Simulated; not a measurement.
# TiSeS: a trial structure relaxed, part 2 of 3

Aim: relax a trial structure of TiSeS and see where it ends.

DFT PBE, scalar-relativistic, plane waves, PAW. The steps go on from the part before.

**4. Full relaxation**

The end of the coarse run is made exact in the group found at a tolerance of 0.06 Å and reduced to its primitive cell.

input.yaml

```yaml
crystal:
  lattice:
    - [4.0382955929, 0.0, 0.0]
    - [-2.0191477964, 3.4972665714, 0.0]
    - [0.0, 0.0, 10.0736866367]
  atoms:
    - { symbol: Ti, position: [0.3333333333, 0.6666666667, 0.25], spin: 0.77 }
    - { symbol: Ti, position: [0.6666666667, 0.3333333333, 0.75], spin: 0.77 }
    - { symbol: Se, position: [0.0, 0.0, 0.0] }
    - { symbol: Se, position: [0.0, 0.0, 0.5] }
    - { symbol: S, position: [0.0, 0.0, 0.25] }
    - { symbol: S, position: [0.0, 0.0, 0.75] }
basis:
  ecutwfc: 420
kpoints:
  mp_grid: { grid: [12, 12, 4] }
hamiltonian:
  xc: pbe
scf:
  occupations: { method: gaussian, width: 0.1 }
output:
  forces: true
  stress: true
  eigenvalues: true
  populations: true
  write_density: true
  write_potential: true
  elf: true
  volumetric_format: npy
magnetization:
  spin_polarized: true
relax:
  adjacent_minimum: "off"
  f_tol: 0.01
  max_steps: 80
  cell: { stress_tol: 0.05 }
```

On the command line:

```
$ dft run input.yaml --threads 1 --pin off --max-ram 2560MiB --backend cpu --events-out ev --progress --plain --runs-dir out
```

Standard output:

```text
Warning: RAYON_NUM_THREADS=1 ignored (pool sized by the plan → 1); use --threads N
Engine: dft, x86_64-unknown-linux-gnu
Pseudopotentials: kind: paw
Pseudopotential: Ti, paw, valence charge 12, recommended cutoff 420 eV (normal), Ti.paw
Pseudopotential: Se, paw, valence charge 16, recommended cutoff 420 eV (normal), Se.paw
Pseudopotential: S, paw, valence charge 6, recommended cutoff 420 eV (normal), S.paw
Functional definition: PBE
  parameter kappa = 0.804
  parameter beta = 0.06672455060314922
  exchange = pbe_x(kappa = kappa, mu = beta*pi^2/3)
  correlation = pbe_c(beta = beta)
Crystal: 6 atoms, lattice volume = 142.271 Å³
Basis set: ecut = 420 eV, 2829 PW (Γ), exchange–correlation on 54×54×144 points (8 copies of the dense FFT grid, shifted against one another)
Bands: 42, of which v1, the nominal top of the filled ones, is band 34 counted from 1 (33 counted from 0)
Symmetry: 24 space group operations
Space group: P63/mmc (ITA 194), of the structure as read, at distance tolerance 5.2e-5 Å
Magnetic group: BNS 194.263 (UNI 1493), of the structure as read, at distance tolerance 5.2e-5 Å
k-points: 57 of 576
Non-local potential: Ti, projectors of the file, l = 0: 3, l = 1: 2, l = 2: 3, l = 3: 1
Non-local potential: Se, projectors of the file, l = 0: 2, l = 1: 2, l = 2: 3, l = 3: 1
Non-local potential: S, projectors of the file, l = 0: 2, l = 1: 2, l = 2: 2
PAW form: soft (Blöchl's): semilocal exchange-correlation on the pseudo side does not see the compensation charge
PAW one-centre angular grid: Ti, 590 points (default); XC on 64 Gauss nodes
PAW one-centre angular grid: Se, 590 points (default); XC on 64 Gauss nodes
PAW one-centre angular grid: S, 110 points (default); XC on 64 Gauss nodes
Initial density: superposition of atomic densities (chi_scale 0.1, normalization cell, long waves kept (reshape's long-wave potential 0.01 eV rms))
Starting moments: Σ|m| = 1.54 μB on 2 of 6 sites
Initial wavefunctions: pseudopotential atomic-orbital guess
Functional: x = pbe(κ = 0.804, μ = 0.2195149727645171), c = pbe(β = 0.06672455060314922)
SCF iter   1: F=—  HF=-17742.667379 eV  |F-HF|=—  |Δ(HF+E_count)|=         —  Δρ=2.80e-2 (↑2.68e-2 ↓2.80e-2)  dr2=9.21e0  dr2_m=2.35e-2  M=1.185 μB ∫|m|=1.729 μB  β_m=0.30  ethr=3.10e-3  ⟨swp⟩=5.5  Hψ=17518  notcnv=0
Mixer restart at iter 1: flushing history
preconditioner: auto → Kerker (q_TF=auto, 2.412 Å⁻¹)  [metal: Δε(μ)=0.013 eV  Ē_g=7.245 eV  σ=0.100 eV  W_gap=0.07  n_scr=36 (ndim 8)  ℏωp=17.6 eV  f_vac=0.003  D(μ)=6.06/eV (n_scr^D=50)]
spin=Collinear: Kerker preconditioning applied to the charge; magnetization (m = ρ↑ − ρ↓) channel mixes plain (no charge-response kernel on spin).
SCF iter   2: F=—  HF=-17743.237678 eV  |F-HF|=—  |Δ(HF+E_count)|=   5.70e-1  Δρ=1.83e-2 (↑1.73e-2 ↓1.83e-2)  dr2=3.72e0  dr2_m=9.27e-3  M=1.242 μB ∫|m|=1.771 μB  β_m=0.52  ethr=3.10e-3  ⟨swp⟩=2.0  Hψ=6562  notcnv=0  defer=227
SCF iter   3: F=—  HF=-17742.935719 eV  |F-HF|=—  |Δ(HF+E_count)|=   3.02e-1  Δρ=6.49e-3 (↑6.15e-3 ↓6.49e-3)  dr2=3.71e-1  dr2_m=1.06e-3  M=1.321 μB ∫|m|=1.851 μB  β_m=0.61  ethr=3.10e-3  ⟨swp⟩=2.4  Hψ=7361  notcnv=0  defer=229
SCF iter   4: F=—  HF=-17742.832026 eV  |F-HF|=—  |Δ(HF+E_count)|=   1.04e-1  Δρ=2.57e-3 (↑2.25e-3 ↓2.57e-3)  dr2=4.18e-2  dr2_m=4.63e-4  M=1.404 μB ∫|m|=1.920 μB  β_m=0.81  ethr=5.45e-4  ⟨swp⟩=2.5  Hψ=7556  notcnv=0  defer=200
SCF iter   5: F=—  HF=-17742.857212 eV  |F-HF|=—  |Δ(HF+E_count)|=         —  Δρ=2.19e-3 (↑2.19e-3 ↓2.04e-3)  dr2=5.59e-3  dr2_m=5.00e-3  M=1.548 μB ∫|m|=2.114 μB  β_m=0.81  ethr=6.15e-5  ⟨swp⟩=2.0  Hψ=6836  notcnv=0  defer=200
SCF iter   6: F=—  HF=-17742.857888 eV  |F-HF|=—  |Δ(HF+E_count)|=   6.76e-4  Δρ=1.50e-3 (↑1.50e-3 ↓9.97e-4)  dr2=1.79e-3  dr2_m=1.81e-3  M=1.596 μB ∫|m|=2.203 μB  β_m=0.90  ethr=8.22e-6  ⟨swp⟩=2.0  Hψ=8456  notcnv=0  defer=199
SCF iter   7: F=—  HF=-17742.859737 eV  |F-HF|=—  |Δ(HF+E_count)|=   1.85e-3  Δρ=6.95e-4 (↑6.95e-4 ↓2.30e-4)  dr2=8.63e-4  dr2_m=2.02e-4  M=1.655 μB ∫|m|=2.311 μB  β_m=0.80  ethr=2.63e-6  ⟨swp⟩=2.0  Hψ=8468  notcnv=0  defer=199
SCF iter   8: F=—  HF=-17742.859411 eV  |F-HF|=—  |Δ(HF+E_count)|=   3.26e-4  Δρ=1.81e-4 (↑1.69e-4 ↓1.81e-4)  dr2=2.37e-4  dr2_m=1.29e-5  M=1.668 μB ∫|m|=2.341 μB  β_m=0.89  ethr=1.27e-6  ⟨swp⟩=2.0  Hψ=8710  notcnv=0  defer=199
SCF iter   9: F=—  HF=-17742.859409 eV  |F-HF|=—  |Δ(HF+E_count)|=   1.26e-6  Δρ=6.12e-5 (↑5.71e-5 ↓6.12e-5)  dr2=2.51e-5  dr2_m=1.85e-7  M=1.663 μB ∫|m|=2.330 μB  β_m=0.94  ethr=3.48e-7  ⟨swp⟩=2.0  Hψ=6335  notcnv=0  defer=199
SCF iter  10: F=—  HF=-17742.859600 eV  |F-HF|=—  |Δ(HF+E_count)|=   1.90e-4  Δρ=2.26e-5 (↑2.26e-5 ↓1.61e-5)  dr2=3.51e-6  dr2_m=9.45e-8  M=1.665 μB ∫|m|=2.332 μB  β_m=0.97  ethr=3.69e-8  ⟨swp⟩=2.2  Hψ=7351  notcnv=0  defer=199
SCF iter  11: F=—  HF=-17742.859601 eV  |F-HF|=—  |Δ(HF+E_count)|=   1.74e-6  Δρ=8.85e-6 (↑8.85e-6 ↓7.64e-6)  dr2=5.77e-7  dr2_m=1.32e-9  M=1.664 μB ∫|m|=2.331 μB  β_m=0.99  ethr=5.16e-9  ⟨swp⟩=2.3  Hψ=7596  notcnv=0  defer=199
SCF iter  12: F=—  HF=-17742.859602 eV  |F-HF|=—  |Δ(HF+E_count)|=   1.90e-7  Δρ=5.85e-6 (↑5.85e-6 ↓1.97e-6)  dr2=1.03e-7  dr2_m=9.83e-9  M=1.664 μB ∫|m|=2.330 μB  β_m=0.99  ethr=8.48e-10  ⟨swp⟩=2.1  Hψ=7789  notcnv=0  defer=199
SCF iter  13: F=—  HF=-17742.859602 eV  |F-HF|=—  |Δ(HF+E_count)|=   1.95e-8  Δρ=9.07e-7 (↑8.95e-7 ↓9.07e-7)  dr2=7.25e-9  dr2_m=5.03e-11  M=1.664 μB ∫|m|=2.330 μB  β_m=1.00  ethr=1.52e-10  ⟨swp⟩=2.3  Hψ=7089  notcnv=0  defer=199
SCF iter  14: F=-17742.859602 eV  HF=-17742.859602 eV  |F-HF|=6.04e-10  |Δ(HF+E_count)|=   4.90e-9  Δρ=2.66e-7 (↑2.48e-7 ↓2.66e-7)  dr2=6.90e-10  dr2_m=3.77e-12  M=1.664 μB ∫|m|=2.330 μB  ethr=1.07e-11  ⟨swp⟩=10.5  Hψ=26594  notcnv=0
SCF 1 converged in 14 iterations: F = -17742.859602 eV  dr2 = 6.90e-10
relax step   1: F+E_penalty+E_count = -17742.85960155 eV  Δ(F+E_penalty+E_count) = +0.000e0 eV  max|allowed force component| = 7.401e-17 eV/Å  Δτ_max = 0.0000 Å  P = +0.324 GPa  Ω = 142.271 Å³  (14 SCF iters, dr2 threshold 1.00e-7 eV, accepted)
[... 18 lines left out ...]
relax step   2: F+E_penalty+E_count = -17742.87944837 eV  Δ(F+E_penalty+E_count) = -1.985e-2 eV  max|allowed force component| = 1.430e-16 eV/Å  Δτ_max = 0.0000 Å  P = -0.099 GPa  Ω = 143.340 Å³  energy of the carried Pulay correction = -8.364e-5 eV  (8 SCF iters, dr2 threshold 6.00e-7 eV, accepted)
[... 14 lines left out ...]
relax step   3: F+E_penalty+E_count = -17742.87953832 eV  Δ(F+E_penalty+E_count) = -8.995e-5 eV  max|allowed force component| = 1.264e-16 eV/Å  Δτ_max = 0.0000 Å  P = -0.020 GPa  Ω = 143.144 Å³  energy of the carried Pulay correction = -7.151e-5 eV  (8 SCF iters, dr2 threshold 3.47e-8 eV, accepted)
[... 13 lines left out ...]
relax step   4: F+E_penalty+E_count = -17742.87961058 eV  Δ(F+E_penalty+E_count) = -7.226e-5 eV  max|allowed force component| = 1.449e-16 eV/Å  Δτ_max = 0.0000 Å  P = -0.020 GPa  Ω = 143.144 Å³  stress off target by 2.22e-2 GPa  SCF on the basis re-selected at this cell (its energy is not comparable with the rows above)  (8 SCF iters)
basis re-selected at this cell: Δ(F+E_penalty+E_count) = -7.226e-5 eV, ΔP = -0.000 GPa vs the last step (what re-selecting the basis moved, of the pressure what is left beyond the Pulay correction that the steps carried, after the strain that the cell walked since its last selection, with what the two solves' SCF thresholds leave and, on support functions, any second-order correction that the steps lacked; it is no measure of the basis error at this ecutwfc). This SCF's stress stands 2.22e-2 GPa from its target on what of the cell is left free (relax.cell.stress_tol is 5.00e-2 GPa) and its largest allowed force component is 1.45e-16 eV/Å (relax.f_tol is 1.00e-2 eV/Å): within both
SCF converged after 8 iterations
Magnetization: 1.6291 μB (34.8146 up, 33.1854 down)
Absolute magnetization: 2.2935 μB (∫|ρ↑−ρ↓|, with the PAW one-centre terms)
Spin contamination: 0.0886 ħ² per cell (⟨S²⟩ above its minimum at these occupations)
Per-site moments (μB) at R_I (Å): [(0.6582209642014226, 0.9578767862427942), (0.6582209642014225, 0.9578767862427938), (-0.09144773402112584, 1.0536955414798752), (-0.09144773402112585, 1.0536955414798752), (-0.025783746586460432, 0.9578767862427942), (-0.025783746586460318, 0.9578767862427938)]
Free energy (F): -17742.879611 eV
Harris-Foulkes:  -17742.879611 eV  (|F-HF|=7.28e-12)
Internal energy: -17742.853644 eV  (E = F + TS)
E sigma→0 (E₀):  -17742.866627 eV
Entropy (-TS):   -0.025967 eV (-4.328 meV/atom)
Fermi energy:    7.718125 eV
--- Per-component energies (eV) ---
  E_band       = -1250.339051
  E_kinetic    = 995.139160
  E_local      = -7693.841456  (includes V_loc(G=0)·N_el)
  E_nonlocal   = -1111.968792
  E_hartree    = 3545.732705
  E_xc         = -595.644923
  E_vxc        = -612.474072  (∫ρ·V_xc dr)
  E_paw        = -7121.412522  (= ΣΔE_a)
  E_vpaw       = 81.341627  (= ΣTr[D̂ρ^β])
  E_aug_tail   = -0.000954  (compensation charges beyond the density's cutoff)
  E_ewald      = -5760.856861
  E_smearing   = -0.025967  (= −TS)
  E_closure    = 0.000000  (closes the sum)
  Σ components = -17742.879611   (vs F -17742.879611, Δ=0.00e0)
--- Forces (eV/Å), atoms counted from 1 ---
  atom   1  Ti    -0.00000000    -0.00000000     0.00000000
  atom   2  Ti     0.00000000     0.00000000    -0.00000000
  atom   3  Se     0.00000000     0.00000000    -0.00000000
  atom   4  Se     0.00000000     0.00000000     0.00000000
  atom   5  S     -0.00000000    -0.00000000     0.00000000
  atom   6  S      0.00000000     0.00000000    -0.00000000
  max |Σ_I F_I| component: 1.85e-17 eV/Å
--- Stress (GPa, compression-positive) ---
       -0.022209       0.000000      -0.000000
       -0.000000      -0.022209       0.000000
       -0.000000       0.000000      -0.016332
  P = ⅓ Tr σ = -0.0202 GPa (-0.202 kbar)
--- Band table (eV; the first three rows and the last of 114) ---
  k-point 0 ↑: bands = ["-50.2088", "-50.2088", "-40.0520", "-40.0520", "-39.9889", "-39.9889", "-39.9889", "-39.9889", "-39.8064", "-39.8064", "-39.8064", "-39.8064", "-26.6288", "-26.6286", "-26.4528", "-26.4528", "-26.4528", "-26.4528", "-7.5504", "-6.9486", "-5.3405", "-3.7570", "0.8615", "2.5209", "2.5209", "2.6492", "2.6492", "5.0243", "5.4512", "6.6515", "6.6515", "7.5527", "7.5527", "7.6903", "7.6903", "7.9724", "8.2969", "8.2969", "9.1693", "9.4131", "10.0763", "10.8585"]
[... 3 lines left out ...]
--- Relaxed structure (3 steps of the walk, 3 accepted, 1 SCFs on fresh bases) ---
  F+E_penalty+E_count = -17742.87961058 eV   max|allowed force component| = 1.449e-16 eV/Å   (the final SCF, on the basis selected at the relaxed cell)
  cell:  # Å, volume = 143.1444 Å³
    - [4.022039421001969, -2.8751328238374953e-11, 0.0]
    - [-2.011019710476085, 3.4831883136245363, 0.0]
    - [0.0, 0.0, 10.217653735562427]
  atoms:
    - { symbol: Ti, position: [0.3333333333333333, 0.6666666666666666, 0.24999999999999997] }
    - { symbol: Ti, position: [0.6666666666666666, 0.3333333333333332, 0.75] }
    - { symbol: Se, position: [-9.104201081099537e-35, 6.233570293777223e-35, 0.0] }
    - { symbol: Se, position: [-7.231777136520383e-35, 6.004113718558849e-35, 0.49999999999999994] }
    - { symbol: S, position: [2.4611235658250084e-33, -1.0402031410397124e-33, 0.24999999999999997] }
    - { symbol: S, position: [-3.415222143639364e-33, 9.423016689320702e-34, 0.75] }
--- Löwdin populations: 6 sites ---
  site symbol       q [e]    m [muB]
     0     Ti     11.2738     0.9778
     1     Ti     11.2738     0.9778
     2     Se     16.3717    -0.1484
     3     Se     16.3717    -0.1484
     4      S      6.1470    -0.0587
     5      S      6.1470    -0.0587
  spilling = 0.006102 (of n_electrons = 68.000000)
```

It took 3.2 min on 1 thread of Intel Xeon at 2.70GHz, shared host; peak memory 0.82 GiB.

The steps of the relaxation:

| step | energy from step 1 (eV/cell) | largest force component (eV/Å) | pressure (GPa) | volume (Å³) |
| --- | --- | --- | --- | --- |
| 1 | 0.0000 | 0.0000 | 0.32 | 142.27 |
| 2 | -0.0198 | 0.0000 | -0.10 | 143.34 |
| 3 | -0.0199 | 0.0000 | -0.02 | 143.14 |
| 4 | -0.0200 | 0.0000 | -0.02 | 143.14 |

Step 1 is the start. Step 4 repeats the geometry before it on a plane-wave basis chosen anew for that cell, so its energy need not be comparable with the rows above.

|  | before | after | change |
| --- | --- | --- | --- |
| a (Å) | 4.038 | 4.022 | -0.4 % |
| b (Å) | 4.038 | 4.022 | -0.4 % |
| c (Å) | 10.074 | 10.218 | +1.4 % |
| volume (Å³/atom) | 23.71 | 23.86 | +0.6 % |
| shortest distance (Å) | 2.332 | 2.322 | -0.4 % |
| space group (0.01 Å) | P6_3/mmc | P6_3/mmc | same |

Forces and stress were held to the start's 24 operations: a distortion of lower symmetry was not tested.

By site:

```
atom  moment in the atom's sphere (μB)  Löwdin electrons
 Ti1                              0.66             11.27
 Ti2                              0.66             11.27
 Se3                             -0.09             16.37
 Se4                             -0.09             16.37
  S5                             -0.03              6.15
  S6                             -0.03              6.15
```

The Löwdin counts miss 0.42 of the 68 electrons, which the atomic orbitals do not span, so they are no charges.

Density in a lattice plane of the grid's cell (edges 4.02 and 10.22 Å, at 0.000 of the third edge), which holds Se and S.

Ten even steps from ' ' (-0.01 e/Å³) to '@' (45.34 e/Å³):
```
..                  
                    
                    
                    
                    
                    
                    
                    
..                  
@@::              ::
..                  
                    
                    
                    
                    
                    
                    
                    
..                  
@@::              ::
```
Columns run along the first of these edges and rows up along the second, over one cell in 10 and 20 even steps from the bottom left corner. Atoms in the plane (fractional): Se at (1.00, 0.00), Se at (1.00, 0.50), S at (0.00, 0.25), S at (1.00, 0.75).

ELF in the same plane.

Ten even steps from '0' (0.03) to '9' (0.87):
```
5787202787
5543101345
6642000246
5895101598
0597101795
5895101598
6642000246
5543101345
5787202787
1599303995
5787202787
5543101345
6642000246
5895101598
0597101795
5895101598
6642000246
5543101345
5787202787
1599303995
```
Columns run along the first of these edges and rows up along the second, over one cell in 10 and 20 even steps from the bottom left corner. Atoms in the plane (fractional): Se at (1.00, 0.00), Se at (1.00, 0.50), S at (0.00, 0.25), S at (1.00, 0.75).

Both are smooth fields of the valence electrons: close to the nuclei they are not physical.

Spin density (up less down) in a lattice plane of the grid's cell (edges 4.02 and 10.22 Å, at 0.000 of the third edge), which holds Se and S.

Values in e/Å³, 12 rows by 6 columns:
```
-0.01 -0.01  0.00  0.00  0.00 -0.01
-0.01  0.00  0.01  0.01  0.01  0.00
 0.01 -0.01  0.01  0.02  0.01 -0.01
-0.01  0.00  0.01  0.01  0.01  0.00
-0.01 -0.01  0.00  0.00  0.00 -0.01
 0.05 -0.03 -0.01  0.00 -0.01 -0.03
-0.01 -0.01  0.00  0.00  0.00 -0.01
-0.01  0.00  0.01  0.01  0.01  0.00
 0.01 -0.01  0.01  0.02  0.01 -0.01
-0.01  0.00  0.01  0.01  0.01  0.00
-0.01 -0.01  0.00  0.00  0.00 -0.01
 0.05 -0.03 -0.01  0.00 -0.01 -0.03
```
Columns run along the first of these edges and rows up along the second, over one cell in 6 and 12 even steps from the bottom left corner. Atoms in the plane (fractional): Se at (1.00, 0.00), Se at (1.00, 0.50), S at (0.00, 0.25), S at (1.00, 0.75).

The highest ELF values outside the cores: 0.89 on the S–Ti line, 0.8 Å from S; 0.85 beside Se, off the lines to its neighbours, 0.9 Å from Se.

(Continued in part 3 of 3.)
